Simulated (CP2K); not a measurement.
# CH5FOSeSi (SMILES F[SiH2]OC[SeH]) at GFN2-xTB

What is the energy change on altering one bond length of CH5FOSeSi at GFN2-xTB? 

Program for the calculation: CP2K 2026.2.

4 further runs of the same task are left out: 1 that didn't finish, 3 set aside as unsound or not needed.

## Step 1: Starting point

The species is CH5FOSeSi (10 atoms), meant as a singlet with charge 0. As SMILES, `F[SiH2]OC[SeH]`. The shape comes from a force field and isn't a relaxed structure. This is one conformer, not always the lowest.

Bond lengths: F1–Si2 1.649 Å, Si2–O3 1.710 Å, O3–C4 1.406 Å, C4–Se5 1.893 Å, Si2–H6 1.488 Å, Si2–H7 1.476 Å, C4–H8 1.094 Å, C4–H9 1.195 Å, Se5–H10 1.518 Å. Some angles: F1–Si2–O3 107.1°, Si2–O3–C4 112.6°, O3–C4–Se5 114.7°, F1–Si2–H6 111.1°, F1–Si2–H7 110.8°, O3–Si2–H6 111.3°, O3–Si2–H7 108.6°, O3–C4–H8 109.2°, O3–C4–H9 110.8°, Se5–C4–H8 109.0°.

## Step 2: The energy at GFN2-xTB

job.inp

```
&GLOBAL
   PROJECT_NAME job
   RUN_TYPE ENERGY
   PRINT_LEVEL MEDIUM
&END GLOBAL

&FORCE_EVAL
   METHOD QS
   &DFT
      &QS
         METHOD XTB
         EPS_DEFAULT 1.0E-10
         &XTB
            GFN_TYPE TBLITE
            &TBLITE
               METHOD GFN2
            &END TBLITE
            CHECK_ATOMIC_CHARGES F
         &END XTB
      &END QS
      # cluster boundary conditions
      &POISSON
         PERIODIC NONE
         POISSON_SOLVER ANALYTIC
      &END POISSON
      # SCF settings
      &SCF
         SCF_GUESS ATOMIC
         EPS_SCF 1.0E-07
         MAX_SCF 150
         ADDED_MOS 8
         &DIAGONALIZATION
            ALGORITHM STANDARD
         &END DIAGONALIZATION
         &MIXING
            METHOD DIRECT_P_MIXING
            ALPHA 0.4
         &END MIXING
         &SMEAR ON
            METHOD FERMI_DIRAC
            ELECTRONIC_TEMPERATURE [K] 300
         &END SMEAR
      &END SCF
      # extra output
      &PRINT
         &MOMENTS
            PERIODIC F
            REFERENCE COM
            MAX_MOMENT 1
         &END MOMENTS
         &MO ON
            ENERGIES T
            OCCUPATION_NUMBERS T
            NDIGITS 6
            &EACH
               QS_SCF 0
            &END EACH
            ADD_LAST NUMERIC
         &END MO
         &HIRSHFELD OFF
         &END HIRSHFELD
      &END PRINT
   &END DFT
   # structure
   &SUBSYS
      &CELL
         ABC 12.7 11.5 12.4
         PERIODIC NONE
      &END CELL
      &COORD
         UNIT bohr
         F     -4.1804521     0.0736993    -2.4003301
         Si    -1.2132042     1.0253654    -2.4014640
         O      0.5357374    -1.3131707    -1.0189403
         C      0.2976319    -1.3366033     1.6276211
         Se     2.3411817     1.0520105     3.3334769
         H     -0.9310681     3.4593326    -1.0236646
         H     -0.2942304     1.4017988    -5.0081522
         H      0.7411506    -3.2293530     2.3330559
         H     -1.8519316    -1.0225308     2.2417821
         H      4.7122211    -0.2073030     2.3219065
      &END COORD
      &TOPOLOGY
         &CENTER_COORDINATES
         &END CENTER_COORDINATES
      &END TOPOLOGY
   &END SUBSYS
&END FORCE_EVAL
```

Command:

```console
$ OMP_NUM_THREADS=1 cp2k.psmp -i job.inp -o job.out
```

The program printed:

```text
CP2K| version string:                                       CP2K version 2026.2
[...]
 GLOBAL| Method name                                                        CP2K
[...]
 GLOBAL| Run type                                                         ENERGY
[...]
                             - Atoms:                                         10
[...]
                             - Spherical basis functions:                     35
[...]
 Number of electrons:                                                         32
[...]
  *** SCF run converged in    21 steps ***
[...]
  Fermi energy:                                                -0.27548412393055
[...]
 TB_DIPOLE| Moment [Debye]          0.92569431       0.66532756      -0.44121231
 TB_DIPOLE| Derivative [a.u.]       0.00000000       0.00000000       0.00000000
[...]
 ENERGY| Total FORCE_EVAL ( QS ) energy [hartree]            -18.481436016635868
[...]
```

Wall time 0.3 s (1 thread of Arm Neoverse V1, shared host).

## Step 3: The distorted shape, same level

molecule.inp

```
&GLOBAL
    PROJECT molecule
    RUN_TYPE ENERGY
    PRINT_LEVEL MEDIUM
&END GLOBAL

&FORCE_EVAL
    METHOD QUICKSTEP
    &DFT
        CHARGE 0
        MULTIPLICITY 1
        ! Quickstep
        &QS
            METHOD XTB
            EPS_DEFAULT 1.0E-10
            &XTB
                GFN_TYPE TBLITE
                &TBLITE
                    METHOD GFN2
                &END TBLITE
                CHECK_ATOMIC_CHARGES F
            &END XTB
        &END QS
        &POISSON
            PERIODIC NONE
            POISSON_SOLVER ANALYTIC
        &END POISSON
        ! SCF settings
        &SCF
            SCF_GUESS ATOMIC
            EPS_SCF 1.0E-07
            MAX_SCF 150
            ADDED_MOS 8
            &DIAGONALIZATION
                ALGORITHM STANDARD
            &END DIAGONALIZATION
            &MIXING
                METHOD DIRECT_P_MIXING
                ALPHA 0.4
            &END MIXING
            &SMEAR ON
                METHOD FERMI_DIRAC
                ELECTRONIC_TEMPERATURE [K] 300
            &END SMEAR
        &END SCF
        &PRINT
            &MOMENTS
                PERIODIC F
                REFERENCE COM
                MAX_MOMENT 1
            &END MOMENTS
            &MO ON
                ENERGIES T
                OCCUPATION_NUMBERS T
                NDIGITS 6
                &EACH
                    QS_SCF 0
                &END EACH
                ADD_LAST NUMERIC
            &END MO
            &HIRSHFELD OFF
            &END HIRSHFELD
        &END PRINT
    &END DFT
    ! structure
    &SUBSYS
        &CELL
            ABC [angstrom] 13 12 12.7
            PERIODIC NONE
        &END CELL
        &COORD
            UNIT bohr
            F     -4.7925382     0.8921284    -2.8841794
            Si    -1.8252902     1.8437944    -2.8853132
            O      0.5357374    -1.3131707    -1.0189403
            C      0.2976319    -1.3366033     1.6276211
            Se     2.3411817     1.0520105     3.3334769
            H     -1.5431541     4.2777617    -1.5075139
            H     -0.9063164     2.2202279    -5.4920014
            H      0.7411506    -3.2293530     2.3330559
            H     -1.8519316    -1.0225308     2.2417821
            H      4.7122211    -0.2073030     2.3219065
        &END COORD
        &TOPOLOGY
            &CENTER_COORDINATES
            &END CENTER_COORDINATES
        &END TOPOLOGY
    &END SUBSYS
&END FORCE_EVAL
```

Command:

```console
$ OMP_NUM_THREADS=1 cp2k.psmp molecule.inp > molecule.out
```

The program printed:

```text
CP2K| version string:                                       CP2K version 2026.2
[...]
 GLOBAL| Method name                                                        CP2K
[...]
 GLOBAL| Run type                                                         ENERGY
[...]
                             - Atoms:                                         10
[...]
                             - Spherical basis functions:                     35
[...]
 Number of electrons:                                                         32
[...]
  *** SCF run converged in    27 steps ***
[...]
  Fermi energy:                                                -0.32065631964737
[...]
 TB_DIPOLE| Moment [Debye]         -0.72442908       2.38780767      -2.31740723
 TB_DIPOLE| Derivative [a.u.]       0.00000000       0.00000000       0.00000000
[...]
 ENERGY| Total FORCE_EVAL ( QS ) energy [hartree]            -18.408525789639747
[...]
```

Run time: 0.32 s. Hardware: 1 thread of Arm Neoverse V1, shared host.

## Step 4: Results

Level: GFN2-xTB.

| quantity | value |
| --- | --- |
| first shape: total energy | -18.48144 Eh |
| first shape: dipole moment (from atomic charges alone) | 1.22 D |
| first shape: HOMO energy | -10.52 eV |
| first shape: LUMO energy | -6.62 eV |
| first shape: HOMO–LUMO gap | 3.90 eV |
| distorted shape: total energy | -18.40853 Eh |
| distorted shape: dipole moment (from atomic charges alone) | 3.41 D |
| distorted shape: HOMO energy | -10.10 eV |
| distorted shape: LUMO energy | -7.85 eV |
| distorted shape: HOMO–LUMO gap | 2.25 eV |
| energy change with the Si2–O3 bond stretched from 1.710 to 2.308 Å | 1.984 eV |

What this shows: With the Si2–O3 bond stretched from 1.710 to 2.308 Å the energy rises by 1.98 eV (191 kJ/mol). The first shape isn't relaxed at this level, so the change isn't measured from a minimum. The dipole (first shape) comes from point charges on the atoms alone, without atomic dipoles, so it is partial. The dipole (distorted shape) comes from point charges on the atoms alone, without atomic dipoles, so it is partial.
